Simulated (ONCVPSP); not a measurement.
# An ONCV potential for Ge, from input to tests

Aim: build the potential from the settings below, then test how well it stands in for the atom: other configurations, scattering, ghost states and the plane-wave cutoff that it needs.

The numbers are computed with ONCVPSP 4.0.1.1 (patched build) (PBE, scalar-relativistic, spin-unpolarised reference atom).

**1. The atom and the settings**

Typed settings, in words:

```
element                 : germanium (Ge, Z = 32)
type                    : optimised norm-conserving Vanderbilt (ONCV)
frozen core             : [Ne]
valence charge          : 22
reference configuration : 3s2 3p6 3d10 4s2 4p2
partial waves           : 3s+4s: rc 1.10 bohr, ncon 4, nbas 7, qcut 12.3 1/bohr, 2 projectors; 3p+4p: rc 0.90 bohr, ncon 5, nbas 9, qcut 12.9 1/bohr, 2 projectors; 3d: rc 0.80 bohr, ncon 4, nbas 8, qcut 22.7 1/bohr, local
local potential         : the d channel
core correction         : Teter function, fcfact 2, rcfact 1.75
```

The nodes and maxima of the atom's own shells, from an earlier all-electron run, set the scale for the radii.

All-electron outer shells of the reference configuration (PBE, scalar-relativistic, ld1.x):

```tsv
shell	level (eV)	outermost node (bohr)	outermost maximum (bohr)
2s	-1371.79	0.06	0.18
2p	-1198.71	–	0.14
3s	-168.49	0.26	0.54
3p	-115.62	0.23	0.54
3d	-29.31	–	0.50
4s	-11.73	0.77	1.75
4p	-3.90	0.82	2.22
```

**2. The generation run**

Contents of Ge.dat:

```
# ATOM AND REFERENCE CONFIGURATION
# atsym  z   nc   nv     iexc    psfile
  Ge 32.00    3    5        4      upf
#
#   n    l    f
    1    0    2.00
    2    0    2.00
    2    1    6.00
    3    0    2.00
    3    1    6.00
    3    2   10.00
    4    0    2.00
    4    1    2.00
#
# PSEUDOPOTENTIAL AND OPTIMIZATION
# lmax
    2
#
#   l,   rc,      ep,       ncon, nbas, qcut
    0    1.10    0.00    4    7   12.30
    1    0.90    0.00    5    9   12.90
    2    0.80    0.00    4    8   22.70
#
# LOCAL POTENTIAL
# lloc, lpopt,  rc(5),   dvloc0
    2    5    0.80    0.00
#
# VANDERBILT-KLEINMAN-BYLANDER PROJECTORs
# l, nproj, debl
    0    2    3.40
    1    2    1.80
    2    0    3.20
#
# MODEL CORE CHARGE
# icmod, fcfact, rcfact
    3    2.00    1.75
#
# LOG DERIVATIVE ANALYSIS
# epsh1, epsh2, depsh
   -8.00    5.00    0.04
#
# OUTPUT GRID
# rlmax, drl
    6.00    0.01
#
# TEST CONFIGURATIONS
# ncnf
    4
# nvcnf
#   n    l    f
    5
    3    0    2.00
    3    1    6.00
    3    2   10.00
    4    0    2.00
    4    1    1.00
#
    5
    3    0    2.00
    3    1    6.00
    3    2   10.00
    4    0    2.00
    4    1    0.00
#
    5
    3    0    2.00
    3    1    6.00
    3    2   10.00
    4    0    1.00
    4    1    0.00
#
    5
    3    0    2.00
    3    1    6.00
    3    2   10.00
    4    0    0.00
    4    1    4.00
#
```

The run is started by

```console
$ oncvpsp.x < Ge.dat > Ge.out
```

The output, Ge.out (without the consistency checks and plot data):

```text
ONCVPSP  (Optimized Norm-Conservinng Vanderbilt PSeudopotential)
scalar-relativistic version 4.0.1.1, modified

#   n    l    f        energy (Ha)
    1    0    2.00    -4.0281571E+02
    2    0    2.00    -5.0412488E+01
    2    1    6.00    -4.4051811E+01
    3    0    2.00    -6.1919266E+00
    3    1    6.00    -4.2489733E+00
    3    2   10.00    -1.0771536E+00
    4    0    2.00    -4.3112376E-01
    4    1    2.00    -1.4315416E-01

Reference configufation results
  iterations    25
  all-electron total energy (Ha)   -2.09883316D+03

Begin loop to  construct optimized pseudo wave functions
and semi-local pseudopoentials for all angular momenta

Calculating optimized projector #   1

 for l=   0

    Fraction of norm inside rc  0.961955
    Optimizing pswf for qcut=  12.29 a_B^-1,  ecut=  75.55 Ha
    Residual kinetic energy error=  4.54D-07 Ha

    Energy error per electron        Cutoff
         Ha          eV             Ha
         0.01000     0.27211       33.84
         0.00100     0.02721       48.10
         0.00010     0.00272       58.07
         0.00001     0.00027       65.81

Calculating optimized projector #   2

 for l=   0

    Fraction of norm inside rc  0.062976
    Optimizing pswf for qcut=  12.29 a_B^-1,  ecut=  75.55 Ha
    Residual kinetic energy error=  1.06D-06 Ha

    Energy error per electron        Cutoff
         Ha          eV             Ha
         0.01000     0.27211       15.61
         0.00100     0.02721       45.00
         0.00010     0.00272       57.77
         0.00001     0.00027       67.28

Calculating optimized projector #   1

 for l=   1

    Fraction of norm inside rc  0.846176
    Optimizing pswf for qcut=  12.89 a_B^-1,  ecut=  83.06 Ha
    Residual kinetic energy error=  1.69D-05 Ha

    Energy error per electron        Cutoff
         Ha          eV             Ha
         0.01000     0.27211       47.04
         0.00100     0.02721       58.12
         0.00010     0.00272       67.57
         0.00001     0.00027      187.48

Calculating optimized projector #   2

 for l=   1

    Fraction of norm inside rc  0.020452
    Optimizing pswf for qcut=  12.89 a_B^-1,  ecut=  83.06 Ha
    Residual kinetic energy error=  2.17D-06 Ha

    Energy error per electron        Cutoff
         Ha          eV             Ha
         0.01000     0.27211       31.71
         0.00100     0.02721       45.39
         0.00010     0.00272       56.54
         0.00001     0.00027       65.73

Calculating optimized projector #   1

 for l=   2

    Fraction of norm inside rc  0.654873
    Optimizing pswf for qcut=  22.68 a_B^-1,  ecut= 257.16 Ha
    Residual kinetic energy error=  3.99D-08 Ha

    Energy error per electron        Cutoff
         Ha          eV             Ha
         0.01000     0.27211      147.43
         0.00100     0.02721      177.04
         0.00010     0.00272      200.83
         0.00001     0.00027      220.52

Construct Vanderbilt / Kleinmman-Bylander projectors

B matrix Hermiticity error, ll=   0
   1   2    1.0095E-03

  Orthonormal projector coefficients  4.3892E+01  5.6201E+00

B matrix Hermiticity error, ll=   1
   1   2    4.9570E-04

  Orthonormal projector coefficients -6.3949E+01  1.9822E+01

Model core correction analysis
  based on d2Exc/dn_idn_j

d2excae - all-electron derivatives

   -4.648929D-02   -4.352233D-02   -3.467127D-02   -2.695148D-03
   -1.221548D-03
   -4.352246D-02   -4.229307D-02   -3.426793D-02   -3.107600D-03
   -1.380043D-03
   -3.467157D-02   -3.426811D-02   -3.327379D-02   -5.844769D-03
   -2.590945D-03
   -2.695004D-03   -3.107385D-03   -5.844301D-03   -3.187473D-02
   -2.444178D-02
   -1.221536D-03   -1.380006D-03   -2.590760D-03   -2.444037D-02
   -2.623767D-02

d2excps - pseudofunction derivatives with no core correction

   -5.184388D-02   -4.400188D-02   -3.872547D-02   -3.344727D-03
   -1.351207D-03
   -4.400239D-02   -4.275000D-02   -3.810104D-02   -3.143721D-03
   -1.411994D-03
   -3.872633D-02   -3.810114D-02   -3.588324D-02   -6.085455D-03
   -2.741875D-03
   -3.344190D-03   -3.143500D-03   -6.084990D-03   -3.192764D-02
   -2.444445D-02
   -1.351216D-03   -1.411957D-03   -2.741694D-03   -2.444305D-02
   -2.623717D-02

rms 2nd derivative error    1.994577E-03

rmatch, rhocmatch    0.2952  154.6147

Teter function model core charge with specified parameters

d2excps - pseudofunction derivatives with core correction

   -4.150281D-02   -3.994375D-02   -3.525213D-02   -2.481269D-03
   -1.153624D-03
   -3.994370D-02   -4.008702D-02   -3.538192D-02   -2.810211D-03
   -1.283463D-03
   -3.525221D-02   -3.538204D-02   -3.296194D-02   -5.807594D-03
   -2.614048D-03
   -2.481105D-03   -2.809983D-03   -5.807124D-03   -3.185597D-02
   -2.442847D-02
   -1.153601D-03   -1.283423D-03   -2.613863D-03   -2.442706D-02
   -2.623111D-02

rms 2nd derivative error    1.534925E-03

Pseudoatom total energy -295.049245

Diagnostic tests using Vanderbilt-Kleinman-Bylander pseudopotentials
  1 or more projectors used as specified by nproj input data

   l    rcore       rmatch      e in        delta e   norm test  slope test

   0   1.1006571   1.1340755  -6.1919266   0.0000118   1.0002905   1.0002616
   0   1.1006571   1.1340755  -0.4311238   0.0000136   1.0000628   1.0000504

   1   0.9034803   0.9309119  -4.2489733   0.0004377   0.9998744   1.0000070
   1   0.9034803   0.9309119  -0.1431542   0.0000331   1.0005628   1.0002078

   2   0.8016025   0.8259409  -1.0771536  -0.0000151   1.0000006   1.0000262

 Testing for bound ghosts
   n   l    E NL Schr. Eq   E Basis Diag.   E Cutoff

   1   0       -6.191915       -6.191664    157.19
   2   0       -0.431110       -0.297782    157.19

       1                      -29.198549    484.91  WARNING - GHOST(-)
   2   1       -4.248536       -4.248382    484.91
   3   1       -0.143121        0.477827    484.91

 Testing for highly-localized positive-energy ghosts
       l    <radius>/rc     E Basis Diag.   E Cutoff

       0        0.484783       11.990803    157.19  WARNING - GHOST(+)

Test configuration 0

   n   l     f        eae           eps        diff
   1   0  2.0000 -402.81570560
   2   0  2.0000  -50.41248757
   2   1  6.0000  -44.05181077
   3   0  2.0000   -6.19192659   -6.19191482    1.18D-05
   3   1  6.0000   -4.24897334   -4.24853559    4.38D-04
   3   2 10.0000   -1.07715362   -1.07716871   -1.51D-05
   4   0  2.0000   -0.43112376   -0.43111021    1.36D-05
   4   1  2.0000   -0.14315416   -0.14312104    3.31D-05

    Total energies and differences
      AE_ref= -2.09883316D+03  AE_tst= -2.09883316D+03  dif=  0.00D+00
      PS_ref= -2.95049245D+02  PS_tst= -2.95049245D+02  dif= -2.84D-13
      PSP excitation error=  2.84D-13

Test configuration 1

   n   l     f        eae           eps        diff
   1   0  2.0000 -403.15060002
   2   0  2.0000  -50.74465659
   2   1  6.0000  -44.38432619
   3   0  2.0000   -6.52362329   -6.52349681    1.26D-04
   3   1  6.0000   -4.58069972   -4.58017119    5.29D-04
   3   2 10.0000   -1.40818962   -1.40819571   -6.10D-06
   4   0  2.0000   -0.72980429   -0.72976721    3.71D-05
   4   1  1.0000   -0.41315242   -0.41309387    5.85D-05

    Total energies and differences
      AE_ref= -2.09883316D+03  AE_tst= -2.09855959D+03  dif=  2.74D-01
      PS_ref= -2.95049245D+02  PS_tst= -2.94775685D+02  dif=  2.74D-01
      PSP excitation error=  9.77D-06

Test configuration 2

   n   l     f        eae           eps        diff
   1   0  2.0000 -403.55957955
   2   0  2.0000  -51.14734444
   2   1  6.0000  -44.78776752
   3   0  2.0000   -6.92516083   -6.92488370    2.77D-04
   3   1  6.0000   -4.98220147   -4.98152457    6.77D-04
   3   2 10.0000   -1.80786425   -1.80790602   -4.18D-05
   4   0  2.0000   -1.07491036   -1.07484689    6.35D-05

    Total energies and differences
      AE_ref= -2.09883316D+03  AE_tst= -2.09799220D+03  dif=  8.41D-01
      PS_ref= -2.95049245D+02  PS_tst= -2.94208297D+02  dif=  8.41D-01
      PSP excitation error=  4.42D-06

Test configuration 3

   n   l     f        eae           eps        diff
   1   0  2.0000 -404.08879965
   2   0  2.0000  -51.66384468
   2   1  6.0000  -45.30535013
   3   0  2.0000   -7.44173834   -7.44176326   -2.49D-05
   3   1  6.0000   -5.49827965   -5.49758005    7.00D-04
   3   2 10.0000   -2.31871468   -2.31910960   -3.95D-04
   4   0  1.0000   -1.48670540   -1.48664675    5.87D-05

    Total energies and differences
      AE_ref= -2.09883316D+03  AE_tst= -2.09671363D+03  dif=  2.12D+00
      PS_ref= -2.95049245D+02  PS_tst= -2.92929647D+02  dif=  2.12D+00
      PSP excitation error= -7.51D-05

Test configuration 4

   n   l     f        eae           eps        diff
   1   0  2.0000 -402.94436209
   2   0  2.0000  -50.53585228
   2   1  6.0000  -44.17516320
   3   0  2.0000   -6.31937555   -6.31997365   -5.98D-04
   3   1  6.0000   -4.37602391   -4.37580125    2.23D-04
   3   2 10.0000   -1.20052774   -1.20093376   -4.06D-04
   4   1  4.0000   -0.19132028   -0.19129024    3.00D-05

    Total energies and differences
      AE_ref= -2.09883316D+03  AE_tst= -2.09823798D+03  dif=  5.95D-01
      PS_ref= -2.95049245D+02  PS_tst= -2.94453949D+02  dif=  5.95D-01
      PSP excitation error= -1.17D-04
```

Wall time 3.5 s (1 thread of Neoverse-V2, shared host).

Partial waves on a coarse radial grid (AE all-electron, PS pseudo):

```tsv
r (bohr)	3s AE	3s PS	3p AE	3p PS
0.055	0.0928	0.1917	-0.4609	0.0406
0.110	-0.6345	0.3807	-0.7142	0.1546
0.165	-0.7215	0.5638	-0.5165	0.3251
0.220	-0.3475	0.7370	-0.0911	0.5283
0.275	0.1774	0.8954	0.3683	0.7391
0.330	0.6643	1.0336	0.7602	0.9353
0.385	1.0339	1.1458	1.0478	1.0992
0.440	1.2704	1.2272	1.2300	1.2197
0.495	1.3892	1.2745	1.3217	1.2921
0.550	1.4165	1.2866	1.3434	1.3172
0.605	1.3793	1.2653	1.3151	1.2997
0.660	1.3001	1.2145	1.2531	1.2469
0.715	1.1966	1.1398	1.1705	1.1690
0.770	1.0818	1.0484	1.0769	1.0769
0.825	0.9644	0.9474	0.9793	0.9794
0.880	0.8503	0.8430	0.8822	0.8823
0.935	0.7431	0.7406	0.7889	0.7890
0.990	0.6448	0.6441	0.7011	0.7012
1.045	0.5561	0.5559	0.6199	0.6200
1.100	0.4772	0.4771	0.5459	0.5460
1.155	0.4078	0.4076	0.4790	0.4791
1.210	0.3472	0.3471	0.4190	0.4191
1.265	0.2947	0.2946	0.3656	0.3656
1.320	0.2495	0.2494	0.3183	0.3183
1.375	0.2107	0.2106	0.2765	0.2766
1.430	0.1776	0.1775	0.2399	0.2400
```

Densities times 4π (e/bohr³); a dash where the program caps the true core:

```tsv
r (bohr)	pseudo valence	true core	model core
0.055	30.16	–	298.3
0.165	73.66	–	223.3
0.275	144.1	227.6	122.9
0.385	154.5	26.31	47.77
0.495	114	2.784	12.03
0.605	71.68	0.2853	1.598
0.715	41.98	0.02912	0.05029
0.825	23.63	0.002989	0.004884
0.935	13.24	0.0003066	0.002726
1.045	7.621	3.208e-05	1.914e-05
1.155	4.61	3.426e-06	0.0002679
1.265	2.968	3.869e-07	1.038e-05
1.375	2.043	0	2.873e-05
```

**3. Transferability, from the output's test configurations**

The tests as a table, with energies relative to 3s2 3p6 3d10 4s2 4p2.

```tsv
valence configuration	charge	ΔE all-electron (eV)	error AE − PS (meV)
3s2 3p6 3d10 4s2 4p1	+1	7.444	+0.3
3s2 3p6 3d10 4s2 4p0	+2	22.883	+0.1
3s2 3p6 3d10 4s1 4p0	+3	57.675	-2.0
3s2 3p6 3d10 4s0 4p4	0	16.196	-3.2
```

**4. Scattering by logarithmic derivatives**

Taken from the files of the generation run. The phase is arctan(r·R′/R) of the radial function R, unwrapped, with energies in Ha. A pole is an energy at which the radial function vanishes at the test radius. The pseudo phase is shifted by a multiple of π to meet the all-electron one at the reference energy. Levels narrower than the energy grid can be missing from the poles. The last column is the largest difference on the grid between −0.5 and +0.5 Ha.

```tsv
channel	radius (bohr)	reference (Ha)	poles AE	poles PS	window around the reference with phases within 0.05 rad (Ha)	largest difference near zero (rad)
s	1.11	-0.43	-5.51	-5.51	the whole range	0.000
p	0.91	-0.14	-1.83	-1.83	the whole range	0.000
d	0.81	-1.08	2.46	2.60	the whole range	0.002
```

Phases (rad) along the scan:

```tsv
E (Ha)	d AE	d PS	p AE	p PS
-7.96	1.034	1.042	0.741	0.743
-7.24	0.977	0.986	0.477	0.478
-6.52	0.902	0.912	0.033	0.034
-5.80	0.799	0.812	-0.526	-0.526
-5.08	0.653	0.667	-0.953	-0.953
-4.36	0.437	0.453	-1.207	-1.207
-3.64	0.122	0.138	-1.361	-1.361
-2.92	-0.277	-0.267	-1.464	-1.464
-2.20	-0.665	-0.661	-1.539	-1.539
-1.48	-0.959	-0.958	-1.598	-1.598
-0.76	-1.160	-1.160	-1.648	-1.648
-0.04	-1.300	-1.299	-1.693	-1.693
0.68	-1.402	-1.399	-1.736	-1.736
1.40	-1.481	-1.474	-1.780	-1.780
2.12	-1.544	-1.535	-1.827	-1.827
2.84	-1.599	-1.587	-1.879	-1.879
3.56	-1.649	-1.632	-1.941	-1.940
4.28	-1.696	-1.674	-2.018	-2.015
5.00	-1.742	-1.714	-2.117	-2.112
```

**5. Convergence and ghost test**

Read off the output, the cutoffs (Ha) at which the residual kinetic energy of the hardest occupied pseudo-wave falls to 1 and 0.1 mHa per electron: 177 Ha and 201 Ha.

The program's own ghost test: GHOST(-) flagged for p at -794.5 eV; GHOST(+) flagged for s at 326.3 eV.

Cutoff (Ha) at which the first wave of each channel reaches a given error (Ha per electron):

```tsv
error	s	p	d
1.0e-02	33.8	47.0	147.4
3.2e-03	42.0	52.6	163.1
1.0e-03	48.1	58.1	177.0
3.2e-04	53.5	62.9	189.8
1.0e-04	58.1	67.6	200.8
3.2e-05	62.1	72.5	212.1
1.0e-05	65.8	187.5	220.5
```

**6. Outcome**

| quantity | value |
| --- | --- |
| cutoffs for 1 and 0.1 mHa per electron, occupied waves | 177 Ha and 201 Ha |
| bound ghosts | p at -794.53 eV |
| GHOST(+) flags | s at 326 eV |
| largest miss of a reference level | 12 meV (3p) |
| largest test error (AE − PS) | -3.2 meV, for 3s2 3p6 3d10 4s0 4p4 |
| largest phase difference near zero energy, channels read | 0.002 rad |
| rms error of d²Exc/dn², without and with the model core | 1.99 and 1.53 mHa |

It has a bound ghost (p), a state that the atom doesn't have, and that rules the file out. By total energies transferability is very good: the largest error is 3.2 meV on 16.2 eV, for 3s2 3p6 3d10 4s0 4p4. Atomic tests can pass in spite of a ghost, since they solve only for the levels asked. The potential is very hard: the looser tolerance needs 177 Ha. At the looser tolerance the 3d wave is the slowest; 3p needs 58 Ha. Near zero energy the phases of the channels with partial waves agree within 0.002 rad. The program also flags highly localised states, GHOST(+) (s). These are tests on the free atom; a crystal test is still owed.
